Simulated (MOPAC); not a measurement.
# GeH2Br (SMILES [GeH2][Br]): AM1

What is the vertical ionisation energy of GeH2Br at AM1? 

The results are computed with MOPAC 23.2.5.

12 further runs of the same task are left out: 12 set aside as unsound or not needed.

### Step 1. The structure to begin with

GeH2Br has 4 atoms, charge 0, and is taken as a doublet. As SMILES, `[GeH2][Br]`. The shape was relaxed beforehand at AM1.

Bond lengths: Ge1–Br2 2.218 Å, Ge1–H3 1.554 Å, Ge1–H4 1.554 Å. Angles: Br2–Ge1–H3 118.8°, Br2–Ge1–H4 118.8°, H3–Ge1–H4 122.5°.

### Step 2. Vibrational wavenumbers at AM1

The input, calc.mop:

```
AM1 FORCE DOUBLET THERMO(200,600,200) UHF AUX(PRECISION=6) THREADS=1
BrGeH2 charge 0

Ge     0.005195 1    -0.272542 1    -0.230360 1
Br     1.048586 1     0.249259 1     1.655605 1
H     -1.335476 1    -1.054307 1    -0.151558 1
H      0.641697 1     0.158150 1    -1.580960 1
```

Launch:

```console
$ mopac calc.mop
```

calc.out:

```text
MOPAC v23.2.5
AM1 CALCULATION RESULTS
[...]
           Empirical Formula: H2 Ge Br  =     4 atoms
      MOLECULAR POINT GROUP   :   C2v
[...]
 DIPOLE           X         Y         Z       TOTAL
 POINT-CHG.    -1.830     0.000    -0.000     1.830
 HYBRID         0.008    -0.000    -0.000     0.008
 SUM           -1.822    -0.000    -0.000     1.822
          GRADIENT NORM =   0.00857
[...]
          ZERO POINT ENERGY       7.739 KCAL/MOL
[...]
 FREQUENCY           233.64         Ge1 -- H 4         +49.8% ( 53.0%)      0.0%
[...]
 FREQUENCY           323.42         Ge1 -- Br2         +63.0% (105.8%)    100.0%
[...]
 FREQUENCY           401.03         Ge1 -- H 3         +49.4% ( 89.4%)      3.4%
[...]
 FREQUENCY           603.02         Ge1 -- H 4         +49.6% ( 60.5%)      0.6%
[...]
 FREQUENCY          1920.18         Ge1 -- H 3         +50.0% ( 70.7%)     99.1%
[...]
 FREQUENCY          1932.31         Ge1 -- H 4         +50.0% ( 70.8%)     99.3%
[...]
   TEMP. (K)   PARTITION FUNCTION   H.O.F.    ENTHALPY  HEAT CAPACITY ENTROPY
                                   KCAL/MOL   CAL/MOLE    CAL/K/MOL  CAL/K/MOL
 298.00  VIB.     0.2313D+01                   858.6871     5.9411     4.5477
         ROT.     0.1448D+05                   888.2803     2.9808    22.0193
         INT.     0.3349D+05                  1746.9674     8.9220    26.5670
         TRA.     0.1857D+28                  1480.4672     4.9680    41.0127
         TOT.                        3.861    3227.4345    13.8900    67.5797
 200.00  VIB.     0.1461D+01                   343.5716     4.4070     2.4718
         ROT.     0.7962D+04                   596.1613     2.9808    20.8307
[...]
           FORCE CONSTANT IN CARTESIAN COORDINATES (Millidynes/A)
    ATOM   CHEMICAL       X               Y               Z
   NUMBER   SYMBOL  FORCE CONSTANT  FORCE CONSTANT  FORCE CONSTANT
      1      Ge        3.589835        3.569050        0.111965
      2      Br        2.378857        0.090161        0.008242
      3       H        0.624336        1.700557        0.015917
      4       H        0.624335        1.700557        0.015917
[...]
 * JOB ENDED NORMALLY *
[...]
```

It took 0.16 s on 1 thread of AMD EPYC 7R43 (Zen 3), shared host.

### Step 3. The singlet cation: the energy at AM1

The input, input.mop:

```
AM1 DISP CHARGE=1 1SCF AUX(PRECISION=6) THREADS=1
energy of BrGeH2

Ge     0.005195 +1    -0.272542 +1    -0.230360 +1
Br     1.048586 +1     0.249259 +1     1.655605 +1
H     -1.335476 +1    -1.054307 +1    -0.151558 +1
H      0.641697 +1     0.158150 +1    -1.580960 +1
```

Launch:

```console
$ mopac input.mop
```

input.out:

```text
MOPAC v23.2.5
AM1 CALCULATION RESULTS
[...]
           Empirical Formula: H2 Ge Br  =     4 atoms
      MOLECULAR POINT GROUP   :   C2v
[...]
     SCF FIELD WAS ACHIEVED
[...]
                              SUM =        214.20731 KCAL/MOL = FINAL HEAT OF FORMATION
          TOTAL ENERGY            =       -454.08599 EV
          ELECTRONIC ENERGY       =       -740.96614 EV
          CORE-CORE REPULSION     =        286.88015 EV
          COSMO AREA              =        101.09 SQUARE ANGSTROMS
          COSMO VOLUME            =         89.14 CUBIC ANGSTROMS
          IONIZATION POTENTIAL    =         16.854002 EV
          HOMO LUMO ENERGIES (EV) =        -16.854 -9.000
          NO. OF FILLED LEVELS    =          6
          MOLECULAR WEIGHT        =        154.5098         POINT GROUP:  C2v
[...]
                             CARTESIAN COORDINATES
   1   Ge        0.005195000    -0.272542000    -0.230360000
   2   Br        1.048586000     0.249259000     1.655605000
   3    H       -1.335476000    -1.054307000    -0.151558000
   4    H        0.641697000     0.158150000    -1.580960000
           Empirical Formula: H2 Ge Br  =     4 atoms
      MOLECULAR POINT GROUP   :   C2v
[...]
              NET ATOMIC CHARGES AND DIPOLE CONTRIBUTIONS
  ATOM NO.   TYPE          CHARGE      No. of ELECS.   s-Pop       p-Pop
    1         Ge           1.030041        2.9700     1.03936     1.93060
    2         Br          -0.033389        7.0334     1.96875     5.06464
    3          H           0.001674        0.9983     0.99833
    4          H           0.001674        0.9983     0.99833
 DIPOLE           X         Y         Z       TOTAL
 POINT-CHG.    -2.743    -1.372    -4.957     5.829
 HYBRID        -0.031    -0.017    -0.057     0.067
 SUM           -2.774    -1.388    -5.015     5.897
[...]
 * JOB ENDED NORMALLY *
[...]
```

Run time: 0.04 s. Hardware: 1 thread of AMD EPYC 7R43 (Zen 3), shared host.

### Step 4. Results

Level: AM1.

```
                                          quantity           value
                     run 2, AM1: heat of formation    3.9 kcal/mol
            run 2, AM1: lowest harmonic wavenumber        234 cm⁻¹
           run 2, AM1: highest harmonic wavenumber       1932 cm⁻¹
                     run 2, AM1: zero-point energy     32.4 kJ/mol
                      singlet cation: total energy    -16.68735 Eh
                       singlet cation: HOMO energy       -16.85 eV
                       singlet cation: LUMO energy        -9.00 eV
                     singlet cation: HOMO–LUMO gap         7.85 eV
                 singlet cation: heat of formation  214.2 kcal/mol
vertical ionisation energy (to the singlet cation)        9.121 eV
```

**Reading.** The vertical ionisation energy comes to 9.12 eV (210 kcal/mol). Only the singlet of the ionised species was computed; a triplet could lie lower. All 6 modes (run 2, AM1) are real, so the shape is a minimum at this level.
